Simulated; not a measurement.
# A Cs vacancy in perovskite CsCaF3, 39 atoms, charge −1, part 2 of 3

unnamed code, PAW. Earlier steps stand in the parts before.

### Step 3. Single point with HSE06

Input file in.yaml:

```yaml
crystal:
  lattice:
    - [8.988828, 0.000000, 0.000000]
    - [0.000000, 8.988828, 0.000000]
    - [0.000000, 0.000000, 8.988828]
  atoms:
    - { symbol: Cs, position: [0.999504, 0.000494, 0.000724] }
    - { symbol: Cs, position: [0.999220, 0.000640, 0.500636] }
    - { symbol: Cs, position: [0.999357, 0.500644, 0.000845] }
    - { symbol: Cs, position: [0.998936, 0.500281, 0.500485] }
    - { symbol: Cs, position: [0.499103, 0.000465, 0.000438] }
    - { symbol: Cs, position: [0.499561, 0.000486, 0.500866] }
    - { symbol: Cs, position: [0.499350, 0.500642, 0.000448] }
    - { symbol: Ca, position: [0.251342, 0.252386, 0.252722] }
    - { symbol: Ca, position: [0.251175, 0.252566, 0.748682] }
    - { symbol: Ca, position: [0.251408, 0.748376, 0.252772] }
    - { symbol: Ca, position: [0.251129, 0.748535, 0.748719] }
    - { symbol: Ca, position: [0.747388, 0.252576, 0.252525] }
    - { symbol: Ca, position: [0.747278, 0.252699, 0.748629] }
    - { symbol: Ca, position: [0.747507, 0.748606, 0.252537] }
    - { symbol: Ca, position: [0.747423, 0.748633, 0.748603] }
    - { symbol: F, position: [0.247811, 0.249046, 0.000749] }
    - { symbol: F, position: [0.240044, 0.241136, 0.500729] }
    - { symbol: F, position: [0.248690, 0.751841, 0.000745] }
    - { symbol: F, position: [0.239646, 0.759607, 0.500748] }
    - { symbol: F, position: [0.750815, 0.249741, 0.000584] }
    - { symbol: F, position: [0.758850, 0.241337, 0.500572] }
    - { symbol: F, position: [0.750054, 0.751678, 0.000587] }
    - { symbol: F, position: [0.759226, 0.760198, 0.500566] }
    - { symbol: F, position: [0.999353, 0.248877, 0.249769] }
    - { symbol: F, position: [0.999203, 0.249506, 0.751599] }
    - { symbol: F, position: [0.999485, 0.752123, 0.249043] }
    - { symbol: F, position: [0.999280, 0.751956, 0.752329] }
    - { symbol: F, position: [0.499352, 0.241579, 0.241223] }
    - { symbol: F, position: [0.499236, 0.241488, 0.760231] }
    - { symbol: F, position: [0.499436, 0.759539, 0.241525] }
    - { symbol: F, position: [0.499271, 0.759860, 0.759704] }
    - { symbol: F, position: [0.248641, 0.000405, 0.249839] }
    - { symbol: F, position: [0.248257, 0.000554, 0.751617] }
    - { symbol: F, position: [0.239432, 0.500384, 0.241411] }
    - { symbol: F, position: [0.239643, 0.500537, 0.760171] }
    - { symbol: F, position: [0.750045, 0.000600, 0.249366] }
    - { symbol: F, position: [0.750195, 0.000663, 0.751889] }
    - { symbol: F, position: [0.759153, 0.500657, 0.241335] }
    - { symbol: F, position: [0.758791, 0.500669, 0.759925] }
  symmetry: { detect: false }
kpoints:
  mp_grid: { grid: [1, 1, 1], shift: [0.25, 0.25, 0.25] }
hamiltonian:
  xc: hse06
total_charge: -1
scf:
  occupations: { method: fermi_dirac, width: 0.01 }
output:
  forces: true
  eigenvalues: true
  populations: true
  charged_corrections: { epsilon: 8 }
  eigenstates: { kpoints: [[0.25, 0.25, 0.25]], e_range: [-6.0, 6.0], localisation: true }
```

Started as:

```sh
$ dft run in.yaml --threads 2 --pin off --max-ram 19000MiB --runs-dir r --events-out ev --progress --plain --backend cuda --devices 0, --max-vram 18GiB
```

Output:

```text
Pseudopotentials: kind: paw
Functional definition: HSE06
  parameter a = 0.25
  parameter omega = 0.11/bohr
  exchange = pbe_x - a*pbe_x_sr(omega) + a*exact_x_sr(omega)
  correlation = pbe_c
Crystal: 39 atoms, lattice volume = 726.289 Å³
Basis set: ecut = 420 eV, 14147 PW (Γ), exchange–correlation on 128×128×128 points (8 copies of the dense FFT grid, shifted against one another)
Bands: 195, of which v1, the nominal top of the filled ones, is band 156 counted from 1 (155 counted from 0)
Symmetry: 1 space group operations
k-points: 1
Non-local potential: Cs, projectors of the file, l = 0: 3, l = 1: 2, l = 2: 2, l = 3: 2
Non-local potential: Ca, projectors of the file, l = 0: 3, l = 1: 2, l = 2: 2
Non-local potential: F, projectors of the file, l = 0: 2, l = 1: 2, l = 2: 1
PAW form: soft (Blöchl's): semilocal exchange-correlation on the pseudo side does not see the compensation charge
PAW frozen core: Cs, regenerated for the run's functional, and the local potential with it (the file was generated under x = pbe(κ = 0.804, μ = 0.2195149727645171), c = pbe(β = 0.06672455060314922))
PAW frozen core: Ca, regenerated for the run's functional, and the local potential with it (the file was generated under x = pbe(κ = 0.804, μ = 0.2195149727645171), c = pbe(β = 0.06672455060314922))
PAW frozen core: F, regenerated for the run's functional, and the local potential with it (the file was generated under x = pbe(κ = 0.804, μ = 0.2195149727645171), c = pbe(β = 0.06672455060314922))
PAW one-centre angular grid: Cs, 194 points (default); XC on 96 Gauss nodes
PAW one-centre angular grid: Ca, 110 points (default); XC on 64 Gauss nodes
PAW one-centre angular grid: F, 110 points (default); XC on 64 Gauss nodes
Initial density: superposition of atomic densities (neutral atoms scaled as one to the charged cell's electrons: chi_scale 0, normalization atom), corrected by the library's trained network
Initial wavefunctions: pseudopotential atomic-orbital guess
Functional: x = pbe(κ = 0.804, μ = 0.2195149727645171), c = pbe(β = 0.06672455060314922), warm-up for x = pbe(κ = 0.804, μ = 0.2195149727645171) + 0.25 (exact − pbe) at short range (hse, ω = 0.20786987370883472 Å⁻¹), c = pbe(β = 0.06672455060314922); HSE06 as pw.x's `hse` composes it (authors' and Libxc's form: `xc: wpbeh`)
SCF iter   1: F=—  HF=-73694.173238 eV  |F-HF|=—  |Δ(HF+E_count)|=         —  Δρ=8.26e-3  dr2=3.28e-1  ethr=1.77e-3  ⟨swp⟩=15.0  Hψ=1174  notcnv=0
preconditioner: auto → none  [insulator: Δε(μ)=7.582 eV  Ē_g=16.739 eV  σ=0.010 eV  W_gap=1.00  n_scr=170 (ndim 8)  ℏωp=23.7 eV  f_vac=0.082  D(μ)=0.00/eV (n_scr^D=0)]
SCF iter   2: F=—  HF=-73694.106040 eV  |F-HF|=—  |Δ(HF+E_count)|=   6.72e-2  Δρ=3.99e-3  dr2=7.56e-2  ethr=1.05e-4  ⟨swp⟩=7.0  Hψ=688  notcnv=0
iter 3 solved again at ethr=8.92e-7 eV; its pass at ethr=2.42e-5 eV (dr2=2.78e-3 eV) is discarded
SCF iter   3: F=-73694.084401 eV  HF=-73694.084801 eV  |F-HF|=4.00e-4  |Δ(HF+E_count)|=   2.12e-2  Δρ=5.86e-4  dr2=2.72e-3  ethr=8.92e-7  ⟨swp⟩=10.0  Hψ=1120  notcnv=0
SCF 1 stopped early in 3 iterations: F = -73694.084401 eV  dr2 = 2.72e-3
Initial density: handed on by an earlier stage of this run
Initial wavefunctions: those handed on with the density
Functional: x = pbe(κ = 0.804, μ = 0.2195149727645171) + 0.25 (exact − pbe) at short range (hse, ω = 0.20786987370883472 Å⁻¹), c = pbe(β = 0.06672455060314922); HSE06 as pw.x's `hse` composes it (authors' and Libxc's form: `xc: wpbeh`)
Exchange kernel: α = 0.2500, screened, ω = 0.2079 Å⁻¹, Wigner–Seitz truncation, v(0) = 849.2312 eV·Å³, q-mesh 1×1×1, nearest image of the exchange supercell L = 8.99 Å, pair-density grid 45×45×45, without the augmentation charges, whose exchange is taken in its separable form (sized by the pseudopotential files, 64×64×64 at the most)
Frozen-core exchange: fock
SCF iter   1: F=—  HF=-73731.666597 eV  |F-HF|=—  |Δ(HF+E_count)|=         —  Δρ=7.98e-3  dr2=6.04e-1  ethr=8.72e-6  ⟨swp⟩=13.0  Hψ=1039  notcnv=0
preconditioner: auto → none  [insulator: Δε(μ)=9.862 eV  Ē_g=19.547 eV  σ=0.010 eV  W_gap=1.00  n_scr=170 (ndim 8)  ℏωp=23.7 eV  f_vac=0.077  D(μ)=0.00/eV (n_scr^D=0)]
SCF iter   2: F=—  HF=-73731.484305 eV  |F-HF|=—  |Δ(HF+E_count)|=   1.82e-1  Δρ=5.98e-3  dr2=8.86e-2  ethr=8.72e-6  ⟨swp⟩=7.0  Hψ=793  notcnv=0
SCF iter   3: F=—  HF=-73731.559757 eV  |F-HF|=—  |Δ(HF+E_count)|=   7.55e-2  Δρ=2.10e-3  dr2=2.15e-2  ethr=8.72e-6  ⟨swp⟩=7.0  Hψ=719  notcnv=0
SCF iter   4: F=—  HF=-73731.551548 eV  |F-HF|=—  |Δ(HF+E_count)|=   8.21e-3  Δρ=8.76e-4  dr2=3.50e-3  ethr=6.68e-6  ⟨swp⟩=5.0  Hψ=462  notcnv=0
SCF iter   5: F=—  HF=-73731.550426 eV  |F-HF|=—  |Δ(HF+E_count)|=   1.12e-3  Δρ=1.09e-4  dr2=5.81e-4  ethr=9.22e-7  ⟨swp⟩=6.0  Hψ=523  notcnv=0
SCF iter   6: F=—  HF=-73731.556125 eV  |F-HF|=—  |Δ(HF+E_count)|=   5.70e-3  Δρ=5.98e-4  dr2=1.71e-3  ethr=1.64e-8  ⟨swp⟩=8.0  Hψ=891  notcnv=0  defer=2
SCF iter   7: F=-73731.555551 eV  HF=-73731.555564 eV  |F-HF|=1.27e-5  |Δ(HF+E_count)|=   5.61e-4  Δρ=5.67e-5  dr2=2.13e-5  ethr=1.64e-8  ⟨swp⟩=5.0  Hψ=608  notcnv=0
SCF 2 stopped early in 7 iterations: F = -73731.555551 eV  dr2 = 2.13e-5
  Residual-converged pass: ⟨swp⟩=4.0  Hψ=533  notcnv=0  max |occ|·‖R‖ = 5.8e-6 eV (tolerance 6.7e-6 eV)  dr2=2.13e-5  dr2_onsite=1.34e-6  max |Δocc| = 0.0e0
hybrid outer 1: dexx = +1.142e-1 eV, tail = 1.92e-4 eV
SCF iter   1: F=—  HF=-73731.555251 eV  |F-HF|=—  |Δ(HF+E_count)|=         —  Δρ=1.10e-4  dr2=5.23e-5  ethr=3.08e-7  ⟨swp⟩=10.0  Hψ=637  notcnv=0
preconditioner: auto → none  [insulator: Δε(μ)=9.689 eV  Ē_g=19.413 eV  σ=0.010 eV  W_gap=1.00  n_scr=170 (ndim 8)  ℏωp=23.7 eV  f_vac=0.084  D(μ)=0.00/eV (n_scr^D=0)]
SCF iter   2: F=—  HF=-73731.555234 eV  |F-HF|=—  |Δ(HF+E_count)|=   1.67e-5  Δρ=1.77e-5  dr2=9.72e-7  ethr=1.63e-8  ⟨swp⟩=4.0  Hψ=435  notcnv=0
SCF iter   3: F=—  HF=-73731.555236 eV  |F-HF|=—  |Δ(HF+E_count)|=   2.11e-6  Δρ=9.71e-6  dr2=3.31e-7  ethr=2.32e-10  ⟨swp⟩=9.0  Hψ=735  notcnv=0
SCF iter   4: F=—  HF=-73731.555236 eV  |F-HF|=—  |Δ(HF+E_count)|=   7.61e-8  Δρ=3.57e-6  dr2=6.60e-8  ethr=1.01e-10  ⟨swp⟩=4.0  Hψ=493  notcnv=0
SCF iter   5: F=-73731.555236 eV  HF=-73731.555236 eV  |F-HF|=1.34e-9  |Δ(HF+E_count)|=   1.41e-8  Δρ=1.20e-6  dr2=4.44e-9  ethr=1.58e-11  ⟨swp⟩=4.0  Hψ=439  notcnv=0
SCF 3 converged in 5 iterations: F = -73731.555236 eV  dr2 = 4.44e-9
  Residual-converged pass: ⟨swp⟩=3.0  Hψ=387  notcnv=0  max |occ|·‖R‖ = 1.7e-6 eV (tolerance 2.0e-6 eV)  dr2=4.44e-9  dr2_onsite=4.42e-10  max |Δocc| = 0.0e0
hybrid outer 2: dexx = +2.311e-6 eV, tail = 4.82e-8 eV, Δε = 1.77e-3 eV (about 3.16e-5 eV left of the loop's levels), ΔF = 3.46e-3 eV/Å (tail 2.88e-4)
NSCF: frozen V_eff on 1 k-points
hybrid SCF converged: 2 outer / 12 inner (+3 warm-up), last move |dexx| = 2.31e-6 eV, tail = 4.82e-8 eV
Stability not checked: this state was not tested for a lower state beside it, because the functional holds exact exchange (a hybrid, or Hartree-Fock), whose exchange loop this test does not read (fock_operator; see scf.lower_state_search)
Free energy (F): -73731.555236 eV
Harris-Foulkes:  -73731.555236 eV  (|F-HF|=1.34e-9)
Internal energy: -73731.555236 eV  (E = F + TS)
E sigma→0 (E₀):  -73731.555236 eV
Fermi energy:    5.432861 eV
--- Per-component energies (eV) ---
  E_band       = -2742.464898
  E_kinetic    = 8273.507581
  E_local      = -24035.298960  (includes V_loc(G=0)·N_el)
  E_nonlocal   = 2446.570345
  E_hartree    = 9130.321023
  E_xc         = -3419.623419
  E_vxc        = -3784.618366  (∫ρ·V_xc dr)
  E_exx        = -988.238965  (= α·E_x^exact, valence–valence)
  E_paw        = -47059.902973  (= ΣΔE_a)
  E_vpaw       = -1926.842372  (= ΣTr[D̂ρ^β])
  E_aug_tail   = 0.049322  (compensation charges beyond the density's cutoff)
  E_ewald      = -18075.892029
  E_core_change = -3.047157  (= ΣΔE_core)
  E_smearing   = -0.000000  (= −TS)
  E_closure    = -0.000006  (closes the sum)
  E_deformation_potential = -13.752956  (in the stress; not in F)
  Σ components = -73731.555236   (vs F -73731.555236, Δ=0.00e0)
--- Forces (eV/Å), atoms counted from 1 ---
  atom   1  Cs    -0.00357971     0.00241732    -0.00062807
  atom   2  Cs     0.00522720    -0.00075403    -0.00005789
  atom   3  Cs    -0.00043898    -0.00250149    -0.00484946
  atom   4  Cs     0.00731705     0.00418266     0.00339718
  atom   5  Cs     0.00411709     0.00072126     0.00665516
  atom   6  Cs    -0.00528955     0.00045662    -0.00490931
  atom   7  Cs    -0.00087170    -0.00062278     0.00361587
  atom   8  Ca     0.00714429     0.00553666     0.00745056
  atom   9  Ca     0.00521873     0.00368950    -0.00441304
  atom  10  Ca     0.00877699    -0.00050441     0.00654457
  atom  11  Ca     0.01450633    -0.00441685    -0.00780794
  atom  12  Ca    -0.00978337     0.00318716     0.00508484
  atom  13  Ca    -0.00368827     0.00160186    -0.00311987
  atom  14  Ca    -0.01241171     0.00083985     0.00580497
  atom  15  Ca    -0.01389483    -0.00268292    -0.00309225
  atom  16  F      0.00374054     0.00405163    -0.00355965
  atom  17  F      0.01974383     0.02070183    -0.00085795
  atom  18  F     -0.00272016    -0.00383837    -0.00123438
  atom  19  F      0.01993411    -0.01927962    -0.00063923
  atom  20  F     -0.00428297    -0.00113961     0.00088995
  atom  21  F     -0.02500838     0.01946686     0.00205902
  atom  22  F      0.00271215    -0.00148477    -0.00054842
  atom  23  F     -0.02256550    -0.02330589     0.00228742
  atom  24  F     -0.00096642     0.00388899    -0.00157266
  atom  25  F      0.00233506    -0.00126125     0.00039288
  atom  26  F     -0.00431055    -0.00332127     0.00270281
  atom  27  F     -0.00058332    -0.00207101    -0.00345802
  atom  28  F      0.00146618     0.01852760     0.01745924
  atom  29  F      0.00074461     0.01999092    -0.02136314
  atom  30  F      0.00051850    -0.02028810     0.02053194
  atom  31  F      0.00185782    -0.02063552    -0.02013313
  atom  32  F     -0.00076633    -0.00003282    -0.00064908
  atom  33  F     -0.00048835    -0.00005420     0.00098095
  atom  34  F      0.02323527     0.00139502     0.01761455
  atom  35  F      0.02233374     0.00086456    -0.01942145
  atom  36  F      0.00242584     0.00039013     0.00109916
  atom  37  F      0.00106885     0.00047607    -0.00252407
  atom  38  F     -0.02194486    -0.00471394     0.02102226
  atom  39  F     -0.02099774     0.00066134    -0.02059787
  max |Σ_I F_I| component: 1.69e-4 eV/Å
--- Charged-cell corrections in eV (Makov–Payne, q = -1.000 e, ε = 8.000) ---
  F (periodic)     = -73731.555236  (uncorrected; the corrections below are reported, never added to it)
  E_corr1          = +0.284075  (monopole, q²α_M/2εL)
  F Makov-Payne    = -73731.271161  (F + E_corr1; no measured alignment; for a localised charge, not one spread in a band: unchecked)
--- Band table (eV) ---
  k-point 0: bands = ["-37.0838", "-37.0803", "-37.0802", "-37.0796", "-37.0766", "-37.0761", "-37.0754", "-37.0719", "-20.4555", "-20.4545", "-20.4422", "-20.4419", "-20.4306", "-20.4217", "-20.4009", "-20.3999", "-20.3982", "-20.3826", "-20.3820", "-20.3719", "-20.2469", "-20.1804", "-20.1798", "-20.1677", "-20.1344", "-20.1341", "-20.1180", "-20.0961", "-20.0919", "-20.0915", "-20.0865", "-20.0859", "-17.3944", "-17.3926", "-17.3795", "-17.2600", "-17.1403", "-17.1395", "-17.1253", "-16.6703", "-16.6695", "-16.6690", "-16.6623", "-16.6622", "-16.6573", "-16.6523", "-16.6483", "-16.6480", "-16.6394", "-16.6391", "-16.6352", "-16.2225", "-16.2050", "-16.2047", "-16.2016", "-16.1850", "-16.1848", "-16.1804", "-16.1692", "-16.1687", "-16.1674", "-16.1648", "-16.1644", "-3.7325", "-3.7321", "-3.6080", "-3.5917", "-3.5615", "-3.5609", "-3.4963", "-3.4953", "-3.4552", "-3.3883", "-3.3878", "-3.3157", "-3.3052", "-3.3052", "-3.2850", "-3.1759", "-3.1682", "-3.1667", "-3.1401", "-3.1396", "-3.0546", "-1.0347", "-0.9232", "-0.9226", "-0.9218", "-0.7628", "-0.7615", "-0.7608", "-0.5983", "-0.5931", "-0.5926", "-0.5855", "-0.5847", "-0.5407", "-0.5399", "-0.4894", "-0.3474", "-0.3472", "-0.3265", "-0.2770", "-0.2454", "-0.2146", "-0.2142", "-0.1853", "-0.1842", "-0.1837", "-0.1550", "-0.1541", "-0.1537", "-0.1072", "-0.1068", "-0.0421", "-0.0358", "-0.0351", "-0.0084", "0.0079", "0.0534", "0.0537", "0.0734", "0.0747", "0.0931", "0.1092", "0.1106", "0.1533", "0.1537", "0.1875", "0.1878", "0.2143", "0.2180", "0.2427", "0.2495", "0.2942", "0.2945", "0.3093", "0.3099", "0.3488", "0.3561", "0.3643", "0.3652", "0.4192", "0.4196", "0.4275", "0.4544", "0.4622", "0.4631", "0.5196", "0.5204", "0.5396", "0.5445", "0.5453", "0.5821", "0.5828", "0.5841", "10.2715", "11.1840", "11.4657", "11.4666", "11.6584", "11.6596", "11.7962", "11.7980", "11.8029", "11.8746", "11.8979", "11.9002", "11.9924", "11.9939", "12.0288", "12.0649", "12.1110", "12.1121", "12.1241", "12.1787", "12.1825", "12.1847", "12.2612", "12.2625", "12.3229", "12.3696", "12.4102", "12.4110", "12.4697", "12.4715", "12.5673", "12.6536", "12.6555", "12.7332", "12.7781", "12.7784", "12.9252", "13.0147", "13.0160"]
--- Löwdin populations: 39 sites ---
  site symbol       q [e]
     0     Cs      8.1057
     1     Cs      8.1065
     2     Cs      8.1065
     3     Cs      8.0910
     4     Cs      8.1065
     5     Cs      8.0911
     6     Cs      8.0910
     7     Ca      8.2379
     8     Ca      8.2361
     9     Ca      8.2360
    10     Ca      8.2361
    11     Ca      8.2361
    12     Ca      8.2361
    13     Ca      8.2361
    14     Ca      8.2379
    15      F      7.8046
    16      F      7.8067
    17      F      7.8046
    18      F      7.8058
    19      F      7.8046
    20      F      7.8058
    21      F      7.8045
    22      F      7.8067
    23      F      7.8045
    24      F      7.8046
    25      F      7.8046
    26      F      7.8045
    27      F      7.8067
    28      F      7.8058
    29      F      7.8058
    30      F      7.8068
    31      F      7.8045
    32      F      7.8046
    33      F      7.8067
    34      F      7.8058
    35      F      7.8046
    36      F      7.8045
    37      F      7.8058
    38      F      7.8067
  spilling = 0.006665 (of n_electrons = 312.000000)
```

It took 17 s on 1 × NVIDIA H100 80GB HBM3 with 2 threads of AMD EPYC 7R13, shared host; peak host memory 2 GiB.

Spacing of the frontier levels at the single k point (¼, ¼, ¼): 9.69 eV (0.584 to 10.271 eV).

Frontier states and how far they spread:

```csv
level (eV),spin,filling,atoms sharing it,main element,its share,largest atom
-0.06,both,2.00,19.9,F,0.97,–
-0.04,both,2.00,22.0,F,0.99,–
-0.04,both,2.00,19.5,F,0.94,–
-0.04,both,2.00,20.0,F,0.94,F33 (0.10)
0.00,both,2.00,21.8,F,0.94,–
0.00,both,2.00,22.3,F,0.94,–
0.00,both,2.00,24.5,F,0.94,–
9.69,both,0.00,23.4,F,0.79,–
```

The largest force by HSE06 is only 0.03 eV/Å (on F23), so the positions lie close to this level's own in this cell.

(Continued in part 3 of 3.)
